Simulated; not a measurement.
# MnPb3: magnetic states, part 2 of 2

The task, for MnPb3: find which magnetic order is lowest.

DFT PBE, scalar-relativistic, plane waves, PAW for the base; runs at other levels say so in their headings and inputs.

## Step 4: Start: antiferromagnetic, doubled cell, propagation vector (1/2, 1/2, 1/2), with r2SCAN

Contents of input.yaml:

```yaml
crystal:
  lattice:
    - [4.8061521418, 0.0, 4.8061521418]
    - [0.0, 4.8061521418, 4.8061521418]
    - [0.0, 0.0, 9.6123042836]
  atoms:
    - { symbol: Pb, position: [1.0, 0.5, 0.0] }
    - { symbol: Pb, position: [0.5, 0.0, 0.0] }
    - { symbol: Pb, position: [0.5, 0.5, 0.5] }
    - { symbol: Mn, position: [1.0, 0.0, 0.0], spin: 4.0 }
    - { symbol: Pb, position: [1.0, 0.5, 0.5] }
    - { symbol: Pb, position: [0.5, 0.0, 0.5] }
    - { symbol: Pb, position: [0.5, 0.5, 0.0] }
    - { symbol: Mn, position: [1.0, 0.0, 0.5], spin: -4.0 }
basis:
  ecutwfc: 500
kpoints:
  mp_grid: { grid: [10, 10, 5] }
hamiltonian:
  xc: r2scan
scf:
  occupations: { method: gaussian, width: 0.1 }
  lower_state_search: "off"
output:
  forces: true
  stress: true
  eigenvalues: true
  populations: true
magnetization:
  spin_polarized: true
```

Launch:

```bash
dft run input.yaml --threads 1 --pin off --max-ram 2560MiB --backend cpu --events-out ev --progress --plain --runs-dir out
```

Log:

```text
Warning: RAYON_NUM_THREADS=1 ignored (pool sized by the plan → 1); use --threads N
Engine: dft, aarch64-unknown-linux-gnu
Pseudopotentials: kind: paw
Pseudopotential: Pb, paw, valence charge 14, recommended cutoff 500 eV (meta_gga), Pb.paw
Pseudopotential: Mn, paw, valence charge 15, recommended cutoff 500 eV (meta_gga), Mn.paw
Functional definition: r2SCAN
  parameter k0 = 0.174
  parameter k1 = 0.065
  parameter a1 = 4.9479
  exchange = r2scan_x(k0 = k0, k1 = k1, a1 = a1)
  correlation = r2scan_c
Crystal: 8 atoms, lattice volume = 222.036 Å³
Basis set: ecut = 500 eV, 5673 PW (Γ), exchange–correlation on 200×200×288 points (64 copies of the dense FFT grid, shifted against one another)
Bands: 74, of which v1, the nominal top of the filled ones, is band 57 counted from 1 (56 counted from 0)
Symmetry: 48 space group operations
Space group: Fm-3m (ITA 225), of the structure as read, at distance tolerance 6.1e-5 Å
Magnetic group: BNS 225.121 (UNI 1623), of the structure as read, at distance tolerance 6.1e-5 Å
k-points: 28 of 500
Non-local potential: Pb, projectors of the file, l = 0: 2, l = 1: 2, l = 2: 2, l = 3: 2
Non-local potential: Mn, projectors of the file, l = 0: 3, l = 1: 2, l = 2: 3, l = 3: 1
PAW form: soft (Blöchl's): semilocal exchange-correlation on the pseudo side does not see the compensation charge
PAW frozen core: Pb, regenerated for the run's functional (the file was generated under x = pbe(κ = 0.804, μ = 0.2195149727645171), c = pbe(β = 0.06672455060314922))
PAW frozen core: Mn, regenerated for the run's functional (the file was generated under x = pbe(κ = 0.804, μ = 0.2195149727645171), c = pbe(β = 0.06672455060314922))
PAW one-centre angular grid: Pb, 590 points (default); XC on 160 Gauss nodes
PAW one-centre angular grid: Mn, 590 points (default); XC on 160 Gauss nodes
Initial density: superposition of atomic densities (chi_scale 0.1, normalization cell, long waves kept (reshape's long-wave potential 0.00 eV rms))
Starting moments: Σ|m| = 8 μB on 2 of 8 sites
Starting magnetic order: antiferromagnet; a translation exchanges its spin sublattices: spin-degenerate at every k-point
Initial wavefunctions: pseudopotential atomic-orbital guess
Functional: x = r2scan, c = r2scan; τ floored in thin density (d = 2e-4 eV/Å³)
SCF iter   1: F=-79099.611201 eV  HF=-79343.840684 eV  |F-HF|=2.44e2  |Δ(HF+E_count)|=         —  Δρ=1.73e-1 (↑1.73e-1 ↓1.73e-1)  dr2=2.68e2  dr2_τ=9.08e-1  dr2_m=1.72e1  M=0.000 μB ∫|m|=2.443 μB  β_m=0.30  ethr=3.10e-3  ⟨swp⟩=6.6  Hψ=8784  notcnv=0  defer=44
preconditioner: auto → Kerker (q_TF=auto, 2.441 Å⁻¹)  [metal: Δε(μ)=0.027 eV  Ē_g=14.416 eV  σ=0.100 eV  W_gap=0.15  n_scr=58 (ndim 8)  ℏωp=24.7 eV  f_vac=0.000  D(μ)=4.04/eV (n_scr^D=14)]
spin=Collinear: Kerker preconditioning applied to the charge; magnetization (m = ρ↑ − ρ↓) channel mixes plain (no charge-response kernel on spin).
SCF iter   2: F=-79294.755543 eV  HF=-79336.746946 eV  |F-HF|=4.20e1  |Δ(HF+E_count)|=    7.09e0  Δρ=7.84e-2 (↑7.84e-2 ↓7.84e-2)  dr2=4.45e1  dr2_τ=5.95e-1  dr2_m=4.38e-1  M=0.000 μB ∫|m|=8.768 μB  β_m=0.30  ethr=3.10e-3  ⟨swp⟩=4.5  Hψ=4985  notcnv=0  defer=255  κ⁻¹=1.0e0(r=1)
SCF iter   3: F=-79328.136620 eV  HF=-79331.263770 eV  |F-HF|=3.13e0  |Δ(HF+E_count)|=    5.48e0  Δρ=3.31e-2 (↑3.31e-2 ↓3.31e-2)  dr2=4.29e0  dr2_τ=1.58e-1  dr2_m=8.58e-1  M=0.000 μB ∫|m|=9.584 μB  β_m=0.30  ethr=3.10e-3  ⟨swp⟩=4.2  Hψ=4629  notcnv=0  defer=256
Mixer restart at iter 3: flushing history
spin-set hold released at iteration 3 (the charge has settled, or the pull on large starting moments outlasts its swing): the magnetisation degrees of freedom join the quasi-Newton model from the next iteration; the mixer history was flushed
SCF iter   4: F=-79331.123622 eV  HF=-79331.019639 eV  |F-HF|=1.04e-1  |Δ(HF+E_count)|=   2.44e-1  Δρ=1.93e-2 (↑1.93e-2 ↓1.93e-2)  dr2=4.37e-1  dr2_τ=3.30e-2  dr2_m=6.50e-1  M=0.000 μB ∫|m|=9.570 μB  β_m=0.30  ethr=3.10e-3  ⟨swp⟩=3.0  Hψ=4317  notcnv=0  defer=255  κ⁻¹=1.0e0(r=1)
SCF iter   5: F=-79331.302189 eV  HF=-79331.210211 eV  |F-HF|=9.20e-2  |Δ(HF+E_count)|=   1.91e-1  Δρ=1.39e-2 (↑1.39e-2 ↓1.39e-2)  dr2=1.80e-1  dr2_τ=9.05e-3  dr2_m=3.63e-1  M=0.000 μB ∫|m|=9.698 μB  β_m=0.30  ethr=3.83e-4  ⟨swp⟩=2.1  Hψ=2956  notcnv=0  defer=261  κ⁻¹=2.2e-2(r=2)
SCF iter   6: F=-79331.417854 eV  HF=-79331.422899 eV  |F-HF|=5.05e-3  |Δ(HF+E_count)|=   2.13e-1  Δρ=3.04e-3 (↑3.04e-3 ↓3.04e-3)  dr2=3.33e-2  dr2_τ=3.05e-4  dr2_m=1.14e-2  M=0.000 μB ∫|m|=10.059 μB  β_m=0.30  ethr=1.58e-4  ⟨swp⟩=2.9  Hψ=3946  notcnv=0  defer=261  κ⁻¹=1.2e-3(r=3)
SCF iter   7: F=-79331.420508 eV  HF=-79331.425320 eV  |F-HF|=4.81e-3  |Δ(HF+E_count)|=   2.42e-3  Δρ=1.49e-3 (↑1.49e-3 ↓1.49e-3)  dr2=1.98e-2  dr2_τ=1.22e-4  dr2_m=4.21e-4  M=0.000 μB ∫|m|=10.104 μB  β_m=0.30  ethr=2.92e-5  ⟨swp⟩=2.2  Hψ=2611  notcnv=0  defer=247  κ⁻¹=8.6e-4(r=4)
SCF iter   8: F=-79331.427980 eV  HF=-79331.426497 eV  |F-HF|=1.48e-3  |Δ(HF+E_count)|=   1.18e-3  Δρ=4.72e-4 (↑4.72e-4 ↓4.72e-4)  dr2=2.07e-3  dr2_τ=1.87e-5  dr2_m=1.07e-4  M=0.000 μB ∫|m|=10.101 μB  β_m=0.30  ethr=1.73e-5  ⟨swp⟩=2.1  Hψ=3676  notcnv=0  defer=247  κ⁻¹=2.0e-5(r=5)
SCF iter   9: F=-79331.427418 eV  HF=-79331.428728 eV  |F-HF|=1.31e-3  |Δ(HF+E_count)|=   2.23e-3  Δρ=5.90e-4 (↑5.90e-4 ↓5.90e-4)  dr2=2.39e-3  dr2_τ=2.01e-5  dr2_m=2.85e-4  M=0.000 μB ∫|m|=10.102 μB  β_m=0.30  ethr=1.81e-6  ⟨swp⟩=2.0  Hψ=3552  notcnv=0  defer=247  κ⁻¹=1.2e-5(r=6)
SCF iter  10: F=-79331.428633 eV  HF=-79331.428564 eV  |F-HF|=6.86e-5  |Δ(HF+E_count)|=   1.63e-4  Δρ=1.01e-4 (↑1.01e-4 ↓1.01e-4)  dr2=1.41e-4  dr2_τ=5.66e-7  dr2_m=2.72e-6  M=0.000 μB ∫|m|=10.104 μB  β_m=0.30  ethr=1.81e-6  ⟨swp⟩=2.0  Hψ=2475  notcnv=0  defer=247  κ⁻¹=6.1e-6(r=7)
SCF iter  11: F=-79331.428737 eV  HF=-79331.428703 eV  |F-HF|=3.43e-5  |Δ(HF+E_count)|=   1.38e-4  Δρ=1.20e-4 (↑1.20e-4 ↓1.20e-4)  dr2=6.36e-5  dr2_τ=5.06e-7  dr2_m=1.24e-5  M=0.000 μB ∫|m|=10.109 μB  β_m=0.30  ethr=1.24e-7  ⟨swp⟩=2.0  Hψ=3549  notcnv=0  defer=247  κ⁻¹=2.3e-6(r=8)
SCF iter  12: F=-79331.428660 eV  HF=-79331.428666 eV  |F-HF|=6.00e-6  |Δ(HF+E_count)|=   3.70e-5  Δρ=3.32e-5 (↑3.32e-5 ↓3.32e-5)  dr2=7.04e-6  dr2_τ=1.44e-7  dr2_m=1.86e-7  M=0.000 μB ∫|m|=10.109 μB  β_m=0.30  ethr=5.58e-8  ⟨swp⟩=2.0  Hψ=3610  notcnv=0  defer=247  κ⁻¹=8.0e-7(r=8)
SCF iter  13: F=-79331.428663 eV  HF=-79331.428661 eV  |F-HF|=1.95e-6  |Δ(HF+E_count)|=   4.18e-6  Δρ=1.99e-5 (↑1.99e-5 ↓1.99e-5)  dr2=2.15e-6  dr2_τ=3.59e-8  dr2_m=1.00e-7  M=0.000 μB ∫|m|=10.109 μB  β_m=0.30  ethr=6.17e-9  ⟨swp⟩=2.0  Hψ=3307  notcnv=0  defer=247  κ⁻¹=8.8e-7(r=8)
SCF iter  14: F=-79331.428665 eV  HF=-79331.428665 eV  |F-HF|=8.12e-7  |Δ(HF+E_count)|=   3.06e-6  Δρ=1.76e-5 (↑1.76e-5 ↓1.76e-5)  dr2=2.28e-6  dr2_τ=1.24e-8  dr2_m=1.70e-8  M=0.000 μB ∫|m|=10.108 μB  β_m=0.30  ethr=1.89e-9  ⟨swp⟩=2.1  Hψ=3448  notcnv=0  defer=247  κ⁻¹=5.2e-7(r=8)
SCF iter  15: F=-79331.428666 eV  HF=-79331.428666 eV  |F-HF|=3.48e-7  |Δ(HF+E_count)|=   1.43e-6  Δρ=1.04e-5 (↑1.04e-5 ↓1.04e-5)  dr2=9.11e-7  dr2_τ=5.52e-9  dr2_m=4.53e-9  M=0.000 μB ∫|m|=10.108 μB  β_m=0.30  ethr=1.89e-9  ⟨swp⟩=2.0  Hψ=2683  notcnv=0  defer=247  κ⁻¹=4.2e-7(r=8)
SCF iter  16: F=-79331.428666 eV  HF=-79331.428666 eV  |F-HF|=2.48e-7  |Δ(HF+E_count)|=   3.57e-7  Δρ=4.14e-6 (↑4.14e-6 ↓4.14e-6)  dr2=1.41e-7  dr2_τ=4.96e-10  dr2_m=7.10e-10  M=0.000 μB ∫|m|=10.108 μB  β_m=0.30  ethr=7.99e-10  ⟨swp⟩=2.0  Hψ=3418  notcnv=0  defer=247  κ⁻¹=1.2e-7(r=8)
SCF iter  17: F=-79331.428666 eV  HF=-79331.428666 eV  |F-HF|=6.94e-8  |Δ(HF+E_count)|=   2.14e-7  Δρ=2.72e-6 (↑2.72e-6 ↓2.72e-6)  dr2=5.80e-8  dr2_τ=2.01e-10  dr2_m=3.37e-10  M=0.000 μB ∫|m|=10.108 μB  β_m=0.30  ethr=8.77e-11  ⟨swp⟩=12.1  Hψ=10722  notcnv=0  κ⁻¹=3.1e-7(r=8)
SCF iter  18: F=-79331.428666 eV  HF=-79331.428666 eV  |F-HF|=1.70e-9  |Δ(HF+E_count)|=   8.39e-8  Δρ=2.54e-7 (↑2.54e-7 ↓2.54e-7)  dr2=2.36e-10  dr2_τ=8.52e-12  dr2_m=6.52e-11  M=0.000 μB ∫|m|=10.108 μB  ethr=5.09e-11  ⟨swp⟩=4.2  Hψ=6619  notcnv=0
SCF 1 converged in 18 iterations: F = -79331.428666 eV  dr2 = 2.36e-10
this state was not tested for a lower state beside it, because the mixer in use, unlike msr1, does not test its closes by its own steps (another_mixer; see scf.mixing.algorithm and scf.lower_state_search)
SCF converged after 18 iterations
Magnetization: 0.0000 μB (57.0000 up, 57.0000 down)
Absolute magnetization: 10.1379 μB (∫|ρ↑−ρ↓|, with the PAW one-centre terms)
Spin contamination: 5.1169 ħ² per cell (⟨S²⟩ above its minimum at these occupations)
Per-site moments (μB) at R_I (Å): [(-8.35169147058874e-17, 1.4018658929884247), (-4.3007227340941176e-16, 1.4018658929884247), (6.061136897980461e-16, 1.4018658929884247), (4.684958631171129, 1.4018658929884247), (8.35169147058874e-17, 1.4018658929884247), (4.3007227340941176e-16, 1.4018658929884247), (-6.061136897980461e-16, 1.4018658929884247), (-4.684958631171129, 1.4018658929884247)]
Free energy (F): -79331.428666 eV
Harris-Foulkes:  -79331.428666 eV  (|F-HF|=1.70e-9)
Internal energy: -79331.410420 eV  (E = F + TS)
E sigma→0 (E₀):  -79331.419543 eV
Entropy (-TS):   -0.018245 eV (-2.281 meV/atom)
Fermi energy:    11.000757 eV
--- Per-component energies (eV) ---
  E_band       = -930.267649
  E_kinetic    = 2327.254566
  E_local      = -10771.164821  (includes V_loc(G=0)·N_el)
  E_nonlocal   = 2613.065527
  E_hartree    = 4359.606052
  E_xc         = -1458.268654
  E_vxc        = -1181.031391  (∫ρ·V_xc dr)
  E_paw        = -65244.476527  (= ΣΔE_a)
  E_vpaw       = -2724.363042  (= ΣTr[D̂ρ^β])
  E_aug_tail   = 0.000103  (compensation charges beyond the density's cutoff)
  E_vtau       = 86.759230  (kinetic-family band-sum trace: ∫τ·v_τ [+ j·A + Jᵃ·Aᵃ] dr)
  E_ewald      = -11162.653596
  E_core_change = 5.226928  (= ΣΔE_core)
  E_smearing   = -0.018245  (= −TS)
  E_closure    = 0.000000  (closes the sum)
  Σ components = -79331.428666   (vs F -79331.428666, Δ=0.00e0)
--- Forces (eV/Å), atoms counted from 1 ---
  atom   1  Pb     0.00000000    -0.00000000    -0.00000000
  atom   2  Pb     0.00000000    -0.00000000    -0.00000000
  atom   3  Pb     0.00000000    -0.00000000     0.00000000
  atom   4  Mn     0.00000000     0.00000000    -0.00000000
  atom   5  Pb     0.00000000     0.00000000     0.00000000
  atom   6  Pb     0.00000000    -0.00000000     0.00000000
  atom   7  Pb    -0.00000000    -0.00000000    -0.00000000
  atom   8  Mn     0.00000000     0.00000000     0.00000000
  max |Σ_I F_I| component: 6.82e-28 eV/Å
--- Stress (GPa, compression-positive) ---
       -0.391022      -0.000000       0.000000
        0.000000      -0.391022       0.000000
        0.000000       0.000000      -0.391022
  P = ⅓ Tr σ = -0.3910 GPa (-3.910 kbar)
--- Band table (eV; the first three rows and the last of 56) ---
  k-point 0 ↑: bands = ["-75.2485", "-69.1639", "-42.7275", "-42.7275", "-42.7275", "-36.6569", "-36.6569", "-36.6569", "-6.9321", "-6.9321", "-6.9321", "-6.9144", "-6.8225", "-6.8225", "-6.8225", "-6.7765", "-6.7597", "-6.7597", "-6.7597", "-6.7332", "-6.7332", "-6.5878", "-6.5878", "-6.5878", "-6.5792", "-6.5792", "-6.5792", "-6.5386", "-6.5386", "-6.5337", "-6.5337", "-6.4020", "-6.4020", "-6.4020", "-6.3968", "-6.3720", "-6.3720", "-6.3720", "-1.1003", "2.4358", "2.4358", "2.4358", "4.1991", "4.1991", "6.2311", "6.8982", "6.8982", "6.8984", "6.8984", "6.8984", "7.1005", "7.1005", "7.1005", "7.8648", "7.8648", "7.8648", "9.5194", "11.5113", "12.2654", "12.2654", "12.2654", "12.3010", "12.3010", "13.5545", "13.5545", "13.5545", "14.9544", "14.9544", "14.9544", "17.4499", "17.4499", "17.7572", "17.7572", "17.7572"]
  k-point 1 ↑: bands = ["-75.2485", "-69.1639", "-42.7275", "-42.7275", "-42.7275", "-36.6569", "-36.6569", "-36.6569", "-6.9178", "-6.9041", "-6.9041", "-6.8855", "-6.8305", "-6.7978", "-6.7978", "-6.7591", "-6.7548", "-6.7548", "-6.7254", "-6.7187", "-6.7187", "-6.6147", "-6.6008", "-6.5831", "-6.5831", "-6.5747", "-6.5747", "-6.5482", "-6.5482", "-6.5412", "-6.5412", "-6.4364", "-6.4364", "-6.4254", "-6.4043", "-6.4043", "-6.4002", "-6.3824", "-0.8999", "1.7753", "2.4965", "2.4965", "3.8190", "3.8190", "6.4719", "6.7151", "6.7151", "6.7780", "6.8925", "6.8925", "7.5263", "7.5590", "7.5590", "7.6437", "8.6440", "8.6440", "10.3795", "11.7635", "11.7635", "11.9766", "12.2806", "12.2806", "12.4434", "13.3015", "13.3015", "13.7391", "13.8280", "14.9805", "14.9805", "16.1381", "16.1381", "17.0839", "17.4297", "17.4297"]
  k-point 2 ↑: bands = ["-75.2485", "-69.1639", "-42.7275", "-42.7275", "-42.7275", "-36.6569", "-36.6569", "-36.6569", "-6.8890", "-6.8550", "-6.8434", "-6.8434", "-6.8029", "-6.7976", "-6.7976", "-6.7194", "-6.6959", "-6.6959", "-6.6878", "-6.6785", "-6.6785", "-6.6479", "-6.6342", "-6.5821", "-6.5821", "-6.5755", "-6.5755", "-6.5634", "-6.5634", "-6.5525", "-6.5525", "-6.5189", "-6.5022", "-6.5022", "-6.4767", "-6.4767", "-6.3958", "-6.3895", "-0.3054", "0.6425", "2.7245", "2.7245", "3.1864", "3.1864", "6.2146", "6.6158", "6.6158", "6.8465", "6.8894", "6.8894", "7.3163", "8.5440", "8.5440", "9.1232", "9.6020", "9.6020", "11.0494", "11.1001", "11.1001", "12.0178", "12.2788", "12.2788", "12.8556", "12.8556", "12.9153", "14.0122", "14.0122", "14.3150", "14.6095", "15.5552", "15.6897", "15.6897", "15.7986", "16.6605"]
  k-point 27 ↓: bands = ["-75.2485", "-69.1639", "-42.7275", "-42.7275", "-42.7275", "-36.6569", "-36.6569", "-36.6569", "-6.8683", "-6.8197", "-6.7813", "-6.7813", "-6.7673", "-6.7411", "-6.7139", "-6.7048", "-6.6956", "-6.6929", "-6.6579", "-6.6533", "-6.6419", "-6.6413", "-6.6398", "-6.6353", "-6.6268", "-6.6250", "-6.6152", "-6.6136", "-6.5761", "-6.5564", "-6.5491", "-6.5396", "-6.5385", "-6.5182", "-6.4926", "-6.4923", "-6.4789", "-6.4230", "0.4201", "0.7480", "1.4482", "1.6514", "3.1154", "3.7724", "6.4723", "6.5608", "6.6375", "6.7174", "6.8080", "7.2351", "8.0061", "9.3364", "9.4242", "9.5281", "10.4085", "10.4342", "10.7432", "10.7671", "10.8773", "11.9312", "12.1662", "12.3702", "12.3818", "12.5880", "12.8320", "13.3911", "13.8734", "14.2718", "14.3448", "14.7962", "14.8511", "15.2880", "15.5843", "15.7357"]
--- Löwdin populations: 8 sites ---
  site symbol       q [e]    m [muB]
     0     Pb     14.2524     0.0000
     1     Pb     14.2524     0.0000
     2     Pb     14.2524     0.0000
     3     Mn     14.0164     4.7738
     4     Pb     14.2524     0.0000
     5     Pb     14.2524     0.0000
     6     Pb     14.2524     0.0000
     7     Mn     14.0164    -4.7738
  spilling = 0.003971 (of n_electrons = 114.000000)
```

Run time: 3.2 min. Hardware: 1 thread of Arm Neoverse V1, shared host; peak memory 1.8 GiB.

Read-out: -9916.4274 eV/atom at zero smearing, pressure -0.39 GPa and no gap on the mesh. Site moments in spheres: Mn +4.68, Mn -4.68 μB; cell moment 0.00 μB. The log warns that the state wasn't tested for a lower one.

## Step 5: Which state is lowest with r2SCAN

All runs keep the base geometry. A propagation vector, in units of the reciprocal vectors, doubles the cell. Energies are extrapolated to zero smearing. The moments by site are integrated in spheres around the atoms, sized by the neighbour distance.

```tsv
start	ends	energy above the lowest (meV/atom)	site moments (μB)	gap on the mesh (eV)	pressure (GPa)	CPU time
ferromagnetic	ferromagnetic	0.00	Mn +4.70	metal	-0.5	2.3 min
antiferromagnetic, doubled cell, propagation vector (1/2, 1/2, 1/2)	antiferromagnetic	9.88	Mn +4.68, Mn -4.68	metal	-0.4	3.2 min
no spin	non-magnetic (imposed)	928	none	metal	-5.3	39 s
```

## Step 6: Results

This closing draws on all 2 parts.

```
                quantity                                      value
lowest state with r2SCAN  ferromagnetic; moments Mn +4.70 μB; metal
```

**Reading.** Lowest with r2SCAN: the ferromagnetic state (site moments Mn +4.70 μB); the best antiferromagnetic state lies 9.88 meV/atom higher. Only these starts were tried, so a lower state is not ruled out. Other magnetic orders or occupations could lie lower; they were not searched in full. Spin-orbit coupling is left out for Pb. 
